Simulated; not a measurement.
**SnSe (SMILES [Se][Sn]) at 6 levels**

Wanted: a comparison of 6 runs (HF/STO-3G, revPBE/STO-3G, wB97M-V/STO-3G, wB97X/STO-3G, CCSDT/STO-3G, CCSD(T)/STO-3G) of SnSe. 

The results are computed with an electronic-structure code.

57 further runs of the same task are left out: 19 that didn't finish, 38 set aside as unsound or not needed.

## (1) The structure to begin with

SnSe: 2 atoms, total charge 0, spin state singlet. As SMILES, `[Se][Sn]`. The Sn2–Se1 distance was set to 2.907 Å, away from the relaxed value.

Bond lengths: Se1–Sn2 2.907 Å.

## (2) A single-point energy at HF/STO-3G (run 1)

molecule.yaml

```yaml
crystal:
  periodic: [false, false, false]
  atoms:
    - {symbol: Se, position_ang: [0.000000, -0.000000, -0.574790]}
    - {symbol: Sn, position_ang: [-0.000000, 0.000000, 2.331810]}
basis:
  gaussian: {orbitals: STO-3G}
hamiltonian: {xc: hf}
accuracy: high
```

Command:

```bash
$ dft run molecule.yaml --threads 1 --pin off --max-ram 3480MiB --events-out events.jsonl --progress --plain --runs-dir runs
```

What it wrote:

```text
Warning: RAYON_NUM_THREADS=1 ignored (pool sized by the plan → 1); use --threads N
Functional definition: HF
  name "HF"
  exchange = exact_x
  correlation = 0
687 factors; integrals over basis functions are off by at most 1.6e-8 eV
mean field evaluation 1: about -226846.9278 eV, gradient 2.4e1 eV
mean field evaluation 2: about -226846.9664 eV, gradient 2.4e1 eV
mean field evaluation 4: about -226854.0960 eV, gradient 6.3e0 eV
mean field evaluation 8: about -226854.4507 eV, gradient 9.9e-2 eV
mean field evaluation 16: about -226854.4424 eV, gradient 1.1e-8 eV
mean field evaluation 32: about -226840.9537 eV, gradient 1.1e1 eV
mean field -226854.44243630 eV, -8336.7469920701 hartree, gradient 1.1e-8 eV, S^2 0.000000; 0 other end points of the search recorded, 0 dependent functions left out
reference -226854.44243630 eV, -8336.7469920701 hartree; 42, 42 occupied and 3, 3 virtual orbitals, 687 factors
Total energy: -226854.44243630 eV, -8336.7469920701 hartree
```

Wall time 1.1 s (1 thread of Arm Neoverse V1, shared host); peak memory 0.11 GiB.

## (3) The energy at revPBE/STO-3G (run 2)

input.yaml

```yaml
crystal:
  periodic: [false, false, false]
  atoms:
    - symbol: Se
      position_ang: [0.000000, -0.000000, -0.574790]
    - symbol: Sn
      position_ang: [-0.000000, 0.000000, 2.331810]
basis:
  gaussian:
    orbitals: STO-3G
total_charge: 0
hamiltonian:
  xc: {name: revPBE}
accuracy: high
```

Command:

```bash
$ dft run input.yaml --threads 1 --pin off --max-ram 3480MiB --events-out events.jsonl --progress --plain --runs-dir runs
```

What it wrote:

```text
Warning: RAYON_NUM_THREADS=1 ignored (pool sized by the plan → 1); use --threads N
Functional definition: revPBE
  name "revPBE"
  parameter kappa = 1.245
  parameter beta = 0.06672455060314922
  exchange = pbe_x(kappa = kappa, mu = beta*pi^2/3)
  correlation = pbe_c(beta = beta)
687 factors; integrals over basis functions are off by at most 1.6e-8 eV
mean field evaluation 1: about -226922.7437 eV, gradient 2.6e1 eV
mean field evaluation 2: about -226829.3670 eV, gradient 5.8e1 eV
mean field evaluation 4: about -226917.7761 eV, gradient 3.0e1 eV
mean field evaluation 8: about -226931.2655 eV, gradient 8.4e-2 eV
mean field evaluation 16: about -226920.8298 eV, gradient 1.9e1 eV
mean field evaluation 32: about -226929.5615 eV, gradient 7.1e0 eV
mean field evaluation 64: about -226923.7767 eV, gradient 3.0e-1 eV
mean field -226931.26555166 eV, -8339.5701894870 hartree, gradient 3.3e-9 eV, S^2 0.000000; 6 other end points of the search recorded, 0 dependent functions left out
reference -226931.26555393 eV, -8339.5701895706 hartree; 42, 42 occupied and 3, 3 virtual orbitals, 687 factors
Total energy: -226931.26555393 eV, -8339.5701895706 hartree
```

Run time: 5.4 s. Hardware: 1 thread of Arm Neoverse V1, shared host; peak memory 0.1 GiB.

## (4) The energy at wB97M-V/STO-3G (run 3)

run.yaml

```yaml
crystal:
  periodic: [false, false, false]
  atoms:
    - {symbol: Se, position_ang: [0.000000, -0.000000, -0.574790]}
    - {symbol: Sn, position_ang: [-0.000000, 0.000000, 2.331810]}
basis:
  gaussian:
    orbitals: STO-3G
accuracy: high
hamiltonian:
  xc: {name: wB97M-V}
```

Command:

```bash
$ dft run run.yaml --threads 1 --pin off --max-ram 3480MiB --events-out events.jsonl --progress --plain --runs-dir runs
```

What it wrote:

```text
Warning: RAYON_NUM_THREADS=1 ignored (pool sized by the plan → 1); use --threads N
Functional definition: wB97M-V
  name "wB97M-V"
  parameter omega = 0.3/bohr
  parameter cx = 0.15
  parameter cx01 = 1.007
  parameter cx10 = 0.259
  parameter css00 = 0.443
  parameter css04 = -1.437
  parameter css10 = -4.535
  parameter css20 = -3.390
  parameter css43 = 4.278
  parameter cos00 = 1.000
  parameter cos10 = 1.358
  parameter cos20 = 2.924
  parameter cos21 = -8.812
  parameter cos60 = -1.390
  parameter cos61 = 9.142
  parameter b = 6.0
  parameter c = 0.01
  gx(w, u) = 1 - cx + cx01*u + cx10*w
  gss(w, u) = css00 + css04*u^4 + css10*w + css20*w^2 + css43*w^4*u^3
  gos(w, u) = cos00 + cos10*w + (cos20 + cos21*u)*w^2 + (cos60 + cos61*u)*w^6
  exchange = spin_sum(e_x_unif_sr(omega)*gx(b97_w, b97_u_x)) + cx*exact_x_sr(omega) + exact_x_lr(omega)
  correlation = spin_sum(e_c_pw_mod_same_spin*gss(b97_w, b97_u_same))
      + integral(e_c_pw_mod_opposite_spin*gos(b97_w_opposite, b97_u_opposite)) + vv10(b, c)
687 factors; integrals over basis functions are off by at most 1.6e-8 eV
126 factors; integrals over basis functions are off by at most 1.9e-9 eV
mean field evaluation 1: about -226942.5964 eV, gradient 2.5e1 eV
mean field evaluation 2: about -226873.1955 eV, gradient 8.1e1 eV
mean field evaluation 4: about -226950.2535 eV, gradient 1.1e1 eV
mean field evaluation 8: about -226951.0654 eV, gradient 8.1e-2 eV
mean field evaluation 16: about -226951.0654 eV, gradient 2.7e-4 eV
mean field -226951.06543716 eV, -8340.2978218584 hartree, gradient 7.2e-9 eV, S^2 0.000000; 0 other end points of the search recorded, 0 dependent functions left out
reference -226951.06543941 eV, -8340.2978219409 hartree; 42, 42 occupied and 3, 3 virtual orbitals, 687 factors
Total energy: -226951.06543941 eV, -8340.2978219409 hartree
```

It took 20 s on 1 thread of Arm Neoverse V1, shared host; peak memory 0.3 GiB.

Runs 4 to 5 aren't shown in full; the table further down has their settings and results.

## (5) A single-point energy at CCSD(T)/STO-3G (run 6)

job.yaml

```yaml
crystal:
  periodic: [false, false, false]
  atoms:
    - {symbol: Se, position_ang: [0.000000, -0.000000, -0.574790]}
    - {symbol: Sn, position_ang: [-0.000000, 0.000000, 2.331810]}
basis:
  gaussian: {orbitals: STO-3G}
correlation: {method: ccsd_t, frozen_orbitals: {Se: 9, Sn: 18}}
accuracy: high
scf: {omitted_lower_state_checks: [cluster_reference, increment]}
```

Command:

```bash
$ dft run job.yaml --threads 1 --pin off --max-ram 3480MiB --events-out events.jsonl --progress --plain --runs-dir runs
```

What it wrote:

```text
Warning: RAYON_NUM_THREADS=1 ignored (pool sized by the plan → 1); use --threads N
[... 4 set-up lines as earlier in the session ...]
these checks for a lower state are left out or cut short: cluster_reference, increment
687 factors; integrals over basis functions are off by at most 1.6e-8 eV
mean field evaluation 1: about -226846.9278 eV, gradient 2.4e1 eV
mean field evaluation 2: about -226846.9664 eV, gradient 2.4e1 eV
mean field evaluation 4: about -226854.0960 eV, gradient 6.3e0 eV
mean field evaluation 8: about -226854.4507 eV, gradient 9.9e-2 eV
mean field evaluation 16: about -226854.4424 eV, gradient 1.1e-8 eV
mean field evaluation 32: about -226849.7935 eV, gradient 4.1e-1 eV
mean field evaluation 64: about -226849.8405 eV, gradient 6.5e-1 eV
mean field evaluation 96: about -226852.2183 eV, gradient 4.4e0 eV
mean field evaluation 128: about -226854.4508 eV, gradient 4.9e-4 eV
mean field -226854.44243630 eV, -8336.7469920701 hartree, gradient 1.1e-8 eV, S^2 0.000000; 8 other end points of the search recorded, 0 dependent functions left out; unrestricted orbitals would lower it
27 core orbitals not correlated: weight in the atoms' cores, before any rotation towards them, 1.000 or more for the frozen orbitals, at most 0.000 for the correlated occupied ones
reference -226854.44243630 eV, -8336.7469920701 hartree; 15, 15 occupied and 3, 3 virtual orbitals, 687 factors
second order -2.13540264 eV of doubles, -0.00000000 eV of singles
cycle   1  -1.75784820 eV  change    3.8e-1 eV  update   3.6e-1
cycle   2  -2.40542217 eV  change   -6.5e-1 eV  update   2.3e-1
cycle   3  -2.59911581 eV  change   -1.9e-1 eV  update   1.5e-1
cycle   4  -2.56486190 eV  change    3.4e-2 eV  update   3.8e-2
cycle   5  -2.60357203 eV  change   -3.9e-2 eV  update   2.0e-2
cycle   6  -2.60508395 eV  change   -1.5e-3 eV  update   6.8e-3
cycle   7  -2.60195798 eV  change    3.1e-3 eV  update   8.2e-4
cycle   8  -2.60166403 eV  change    2.9e-4 eV  update   2.7e-4
cycle   9  -2.60154209 eV  change    1.2e-4 eV  update   1.4e-4
cycle  10  -2.60156654 eV  change   -2.4e-5 eV  update   6.3e-5
cycle  11  -2.60157777 eV  change   -1.1e-5 eV  update   1.2e-5
cycle  12  -2.60156887 eV  change    8.9e-6 eV  update   7.6e-6
cycle  13  -2.60156911 eV  change   -2.5e-7 eV  update   1.3e-6
cycle  14  -2.60156843 eV  change    6.8e-7 eV  update   5.1e-7
cycle  15  -2.60156832 eV  change    1.1e-7 eV  update   1.9e-7
cycle  16  -2.60156837 eV  change   -5.6e-8 eV  update   6.9e-8
cycle  17  -2.60156705 eV  change    1.3e-6 eV  update   4.1e-7
cycle  18  -2.60156719 eV  change   -1.4e-7 eV  update   3.4e-7
cycle  19  -2.60156699 eV  change    2.0e-7 eV  update   1.0e-7
cycle  20  -2.60156690 eV  change    8.3e-8 eV  update   4.5e-8
cycle  21  -2.60156689 eV  change    1.1e-8 eV  update   9.4e-9
cycle  22  -2.60156689 eV  change  -5.1e-10 eV  update   5.1e-9
cycle  23  -2.60156690 eV  change   -1.6e-9 eV  update   4.4e-9
cycle  24  -2.60156689 eV  change   3.2e-10 eV  update   3.4e-9
perturbative correction -0.82097770 eV, -0.0301703741 hartree
Total energy: -226857.86498089 eV, -8336.8727682641 hartree
Checks for a lower state left out: cluster_reference, increment
```

It took 3.3 s on 1 thread of Arm Neoverse V1, shared host; peak memory 0.12 GiB.

## (6) All runs side by side

| run | level | frozen core orbitals | energy (Eh) | wall time |
| --- | --- | --- | --- | --- |
| 1 | HF/STO-3G | – | -8336.746992 | 1.1 s |
| 2 | revPBE/STO-3G | – | -8339.570190 | 5.4 s |
| 3 | wB97M-V/STO-3G | – | -8340.297822 | 20 s |
| 4 | wB97X/STO-3G | – | -8340.298497 | 9.3 s |
| 5 | CCSDT/STO-3G | 27 | -8336.870018 | 4.2 s |
| 6 | CCSD(T)/STO-3G | 27 | -8336.872768 | 3.3 s |

## (7) What came out

| quantity | value |
| --- | --- |
| run 6: total energy | -8336.87277 Eh |
| run 6: correlation energy (27 core orbitals frozen) | -125.8 mEh |
| run 6: (T) correction | -30.17 mEh |
| run 6: T1 diagnostic | 0.076 |

In words: Below the HF energy at the same shape and in the same basis (STO-3G): CCSDT -123.0 mEh; CCSD(T) -125.8 mEh. Totals of different functionals can't be ranked against each other. In run 6 the T1 diagnostic is large, so a single reference may not serve. In runs 5, 6 the log says that unrestricted orbitals would lower the reference, so the values rest on an unstable closed-shell determinant (other closed-shell runs at this shape may share the fault). In runs 1, 2, 3, 4, 5, 6 the basis is minimal, so the values are rough. In runs 1, 2, 3, 4, 5, 6 relativity is left out where basis or elements ask for it. All runs together took 44 s, the longest 20 s.
